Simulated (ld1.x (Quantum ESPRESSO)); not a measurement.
# Pseudopotential generation for Fr: ultrasoft, PBEsol

Task: generate the file, and judge it by its errors in other configurations, its logarithmic derivatives, its ghosts and its cutoff.

Method: ld1.x (Quantum ESPRESSO) 7.5, PBEsol, scalar-relativistic.

### Step 1. Settings

Typed settings, in words:

```
element                 : francium (Fr, Z = 87)
type                    : ultrasoft
frozen core             : [Xe] 4f14 5d10
valence charge          : 9
reference configuration : 6s2 6p6 6d0.5 7s0.5 7p0
partial waves           : 6s (bound): rcut 2.55, rcutus 3.30 bohr; 7s (bound): rcut 2.55, rcutus 3.30 bohr; 6p (bound): rcut 2.95, rcutus 3.10 bohr; 7p (bound, empty): rcut 2.95, rcutus 3.10 bohr; 6d (bound): rcut 3.65, rcutus 4.25 bohr; 6d channel at 2.35 Ry: rcut 3.65, rcutus 4.25 bohr
local potential         : all-electron potential smoothed inside 4.20 bohr (lloc = -2)
core correction         : a·sin(br)/r model core inside 1.95 bohr
augmentation charge     : built from norm-conserving waves at rcut, not smoothed further
```

### Step 2. The generation run

Input file Fr.in:

```
 &input
   title='Fr', zed=87., rel=1, dft='PBESOL', iswitch=3,
   config='[Rn] 6d0.5 7s0.5 7p0',
   nld=3, rlderiv=4.60, eminld=-4.0, emaxld=5.0, deld=0.02
 /
 &inputp
   pseudotype=3, tm=.true., lloc=-2, rcloc=4.20,
   nlcc=.true., rcore=1.95,
   file_pseudopw='Fr.UPF', file_wfcaegen='ae.wfc', file_wfcncgen='nc.wfc', file_beta='beta', file_chi='chi', file_wfcusgen='us.wfc'
 /
6
6S  1  0   2.00   0.00  2.55  3.30  0.0
7S  2  0   0.50   0.00  2.55  3.30  0.0
6P  2  1   6.00   0.00  2.95  3.10  0.0
7P  3  1   0.00   0.00  2.95  3.10  0.0
6D  3  2   0.50   0.00  3.65  4.25  0.0
6D  3  2   0.00   2.35  3.65  4.25  0.0
 &test
   configts(1)='6s2 6p6 6d0.5 7s0.5 7p0'
 /
```

Run with:

```sh
$ ld1.x < Fr.in > Fr.out
```

The output, Fr.out (without the banner and most projector matrices):

```text
     Program LD1 v.7.5
     --------------------------- All-electron run ----------------------------

     Fr
     scalar relativistic calculation

     atomic number is 87.00
     dft =PBESOL   lsd =0 sic =0 latt =0  beta=0.20 tr2=1.0E-14
     Exchange-correlation= PBESOL
                           (   1   4  10   8   0   0   0)
     mesh =1287 r(mesh) = 100.39294 a.u. xmin = -7.00 dx = 0.01250
     1 Ry =  13.60569312 eV, c = 137.03599908

     n l     nl                  e(Ry)          e(Ha)          e(eV)
     1 0     1S 1( 2.00)     -7451.8108     -3725.9054   -101387.0507
     2 0     2S 1( 2.00)     -1363.2523      -681.6262    -18547.9927
     2 1     2P 1( 6.00)     -1151.9690      -575.9845    -15673.3367
     3 0     3S 1( 2.00)      -336.2804      -168.1402     -4575.3280
     3 1     3P 1( 6.00)      -276.7666      -138.3833     -3765.6009
     4 0     4S 1( 2.00)       -81.3513       -40.6756     -1106.8403
     4 1     4P 1( 6.00)       -61.8803       -30.9402      -841.9246
     3 2     3D 1(10.00)      -220.7848      -110.3924     -3003.9304
     5 0     5S 1( 2.00)       -16.3273        -8.1636      -222.1439
     5 1     5P 1( 6.00)       -10.5733        -5.2866      -143.8568
     4 2     4D 1(10.00)       -40.8313       -20.4156      -555.5377
     6 0     6S 1( 2.00)        -2.1219        -1.0610       -28.8705
     5 2     5D 1(10.00)        -4.2603        -2.1301       -57.9639
     4 3     4F 1(14.00)       -17.9764        -8.9882      -244.5808
     6 1     6P 1( 6.00)        -0.9246        -0.4623       -12.5801
     6 2     6D 1( 0.50)        -0.0309        -0.0155        -0.4206
     7 0     7S 1( 0.50)        -0.1724        -0.0862        -2.3455
     7 1     7P 1( 0.00)        -0.0579        -0.0289        -0.7873

     final scf error:  7.2E-15 reached in  31 iterations

     Etot =  -48504.771092 Ry,  -24252.385546 Ha, -659941.030479 eV

     Ekin =   55887.718945 Ry,   27943.859472 Ha,  760391.153305 eV
     Encl = -121896.178459 Ry,  -60948.089229 Ha,-1658481.996973 eV
     Eh   =   18347.118198 Ry,    9173.559099 Ha,  249625.259896 eV
     Exc  =    -843.429776 Ry,    -421.714888 Ha,  -11475.446706 eV

     normalization and overlap integrals

     s(1S/1S) =  1.000000  <r> =   0.0148  <r2> =    0.0003  r(max) =   0.0090
     s(2S/2S) =  1.000000  <r> =   0.0622  <r2> =    0.0046  r(max) =   0.0528
     s(2P/2P) =  1.000000  <r> =   0.0572  <r2> =    0.0040  r(max) =   0.0443
     s(3S/3S) =  1.000000  <r> =   0.1605  <r2> =    0.0295  r(max) =   0.1491
     s(3P/3P) =  1.000000  <r> =   0.1635  <r2> =    0.0310  r(max) =   0.1491
     s(4S/4S) =  1.000000  <r> =   0.3502  <r2> =    0.1383  r(max) =   0.3317
     s(4P/4P) =  1.000000  <r> =   0.3752  <r2> =    0.1598  r(max) =   0.3531
     s(3D/3D) =  1.000000  <r> =   0.1484  <r2> =    0.0258  r(max) =   0.1220
     s(5S/5S) =  1.000000  <r> =   0.7495  <r2> =    0.6281  r(max) =   0.7023
     s(5P/5P) =  1.000000  <r> =   0.8475  <r2> =    0.8071  r(max) =   0.7859
     s(4D/4D) =  1.000000  <r> =   0.3915  <r2> =    0.1765  r(max) =   0.3576
     s(6S/6S) =  1.000000  <r> =   1.7607  <r2> =    3.4774  r(max) =   1.5826
     s(5D/5D) =  1.000000  <r> =   1.0344  <r2> =    1.2221  r(max) =   0.9018
     s(4F/4F) =  1.000000  <r> =   0.3972  <r2> =    0.1864  r(max) =   0.3156
     s(6P/6P) =  1.000000  <r> =   2.2549  <r2> =    5.7729  r(max) =   1.9330
     s(6D/6D) =  1.000000  <r> =   7.2713  <r2> =   68.4275  r(max) =   4.3021
     s(7S/7S) =  1.000000  <r> =   5.5029  <r2> =   34.6665  r(max) =   4.5226
     s(7P/7P) =  1.000000  <r> =   8.6921  <r2> =   86.8112  r(max) =   7.1821

     ------------------------ End of All-electron run ------------------------

     --------------------- Generating US pseudopotential ---------------------

      Generating local potential from pseudized AE potential:
      Matching radius rcloc =   4.2000
      Enforcing V''(0)=0 (lloc=-2)

      Local pseudo, rcloc= 4.196 Estimated cut-off energy=     1.87 Ry

      Computing core charge for nlcc:

       r > 1.96 : true rho core
       r < 1.96 : rho core = a sin(br)/r    a=   1.28  b=   1.43

      Integrated core pseudo-charge :   2.08

      Wfc   6S  rcut= 2.545  Using Troullier-Martins method
      Wfc-us  6S rcutus= 3.268  Estimated cut-off energy=     5.37 Ry

      Wfc   7S  rcut= 2.545  Using Troullier-Martins method
      Wfc-us  7S rcutus= 3.268  Estimated cut-off energy=    10.93 Ry

      Wfc   6P  rcut= 2.957  Using Troullier-Martins method
      Wfc-us  6P rcutus= 3.108  Estimated cut-off energy=     8.62 Ry

      Wfc   7P  rcut= 2.957  Using Troullier-Martins method
      Wfc-us  7P rcutus= 3.108  Estimated cut-off energy=    14.73 Ry

      Wfc   6D  rcut= 3.611  Using Troullier-Martins method
      Wfc-us  6D rcutus= 4.302  Estimated cut-off energy=     5.99 Ry

      Wfc   6D  rcut= 3.611  Using Troullier-Martins method
      Wfc-us  6D rcutus= 4.302  Estimated cut-off energy=     7.25 Ry

     ------------------- End of pseudopotential generation -------------------

     [... the all-electron block is printed once more ...]


     Computing logarithmic derivative in   4.60831

       Warning: n=1, l=0 expected 0 nodes, found 1
       Setting wfc to zero for this iteration
       (This warning will only be printed once per wavefunction)

     Message from routine run_pseudo:
     Warning: convergence not achieved
     Computing logarithmic derivative in   4.60831
     Computing the partial wave expansion
     R is outside the sphere for l=    0 j= 0.00
     R is outside the sphere for l=    0 j= 0.00
     R is outside the sphere for l=    1 j= 0.00
     R is outside the sphere for l=    1 j= 0.00
     R is outside the sphere for l=    2 j= 0.00
     R is outside the sphere for l=    2 j= 0.00

     ---------------------- Testing the pseudopotential ----------------------

     Fr
     scalar relativistic calculation

     atomic number is 87.00   valence charge is  9.00
     dft =PBESOL   lsd =0 sic =0 latt =0  beta=0.20 tr2=1.0E-14
     mesh =1287 r(mesh) = 100.39294 xmin = -7.00 dx = 0.01250

     n l     nl             e AE (Ry)        e PS (Ry)    De AE-PS (Ry)
     1 0     6S   1( 2.00)       -2.12194       -2.14955        0.02761  !
     2 1     6P   1( 6.00)       -0.92462       -0.94815        0.02352  !
     3 2     6D   1( 0.50)       -0.03092       -0.04161        0.01069  !
     2 0     7S   1( 0.50)       -0.17239       -0.13589       -0.03650  !
     3 1     7P   1( 0.00)       -0.05787       -0.05755       -0.00032

     eps = 4.2E-12  iter =201

     Etot =  -48504.771092 Ry,  -24252.385546 Ha, -659941.030479 eV
     Etotps =   -40.411493 Ry,     -20.205747 Ha,    -549.826375 eV

     Ekin =      10.101053 Ry,       5.050526 Ha,     137.431825 eV
     Encl =     -60.692663 Ry,     -30.346331 Ha,    -825.765748 eV
     Ehrt =      30.239625 Ry,      15.119812 Ha,     411.431053 eV
     Ecxc =      -8.125167 Ry,      -4.062584 Ha,    -110.548532 eV
     (Ecc =      -1.430873 Ry,      -0.715437 Ha,     -19.468024 eV)
     Epseu=     -11.934340 Ry,      -5.967170 Ha,    -162.374973 eV

     ---------------------- End of pseudopotential test ----------------------
```

Run time: 6.9 s. Hardware: 1 thread of AMD EPYC 9R14, shared host. This counts the later configuration tests of the new file too.

All-electron and pseudo partial waves u(r) = r·R(r), from the program's wave files:

```
r (bohr)    6d AE   6d PS    6s AE   6s PS
   0.213   0.0413  0.0004   0.1887  0.2070
   0.425   0.0220  0.0031  -0.1207  0.3997
   0.638  -0.0943  0.0103  -0.4754  0.5676
   0.850  -0.1186  0.0232  -0.0770  0.6996
   1.062  -0.0743  0.0427   0.4314  0.7901
   1.275  -0.0038  0.0687   0.7604  0.8368
   1.488   0.0687  0.1002   0.8909  0.8404
   1.700   0.1329  0.1355   0.8854  0.8061
   1.912   0.1864  0.1726   0.8057  0.7416
   2.125   0.2293  0.2094   0.6940  0.6559
   2.338   0.2628  0.2438   0.5764  0.5594
   2.550   0.2882  0.2737   0.4671  0.4621
   2.762   0.3072  0.2983   0.3717  0.3711
   2.975   0.3211  0.3171   0.2913  0.2914
   3.188   0.3310  0.3303   0.2258  0.2258
   3.400   0.3377  0.3385   0.1738  0.1738
   3.613   0.3421  0.3432   0.1327  0.1327
   3.825   0.3448  0.3454   0.1010  0.1010
   4.038   0.3463  0.3464   0.0764  0.0764
   4.250   0.3468  0.3468   0.0577  0.0577
   4.462   0.3466  0.3466   0.0434  0.0434
   4.675   0.3459  0.3459   0.0326  0.0326
   4.888   0.3449  0.3449   0.0244  0.0244
   5.100   0.3435  0.3435   0.0183  0.0183
   5.313   0.3419  0.3419   0.0136  0.0136
   5.525   0.3401  0.3401   0.0102  0.0102
```

[end of part 1 of 2]
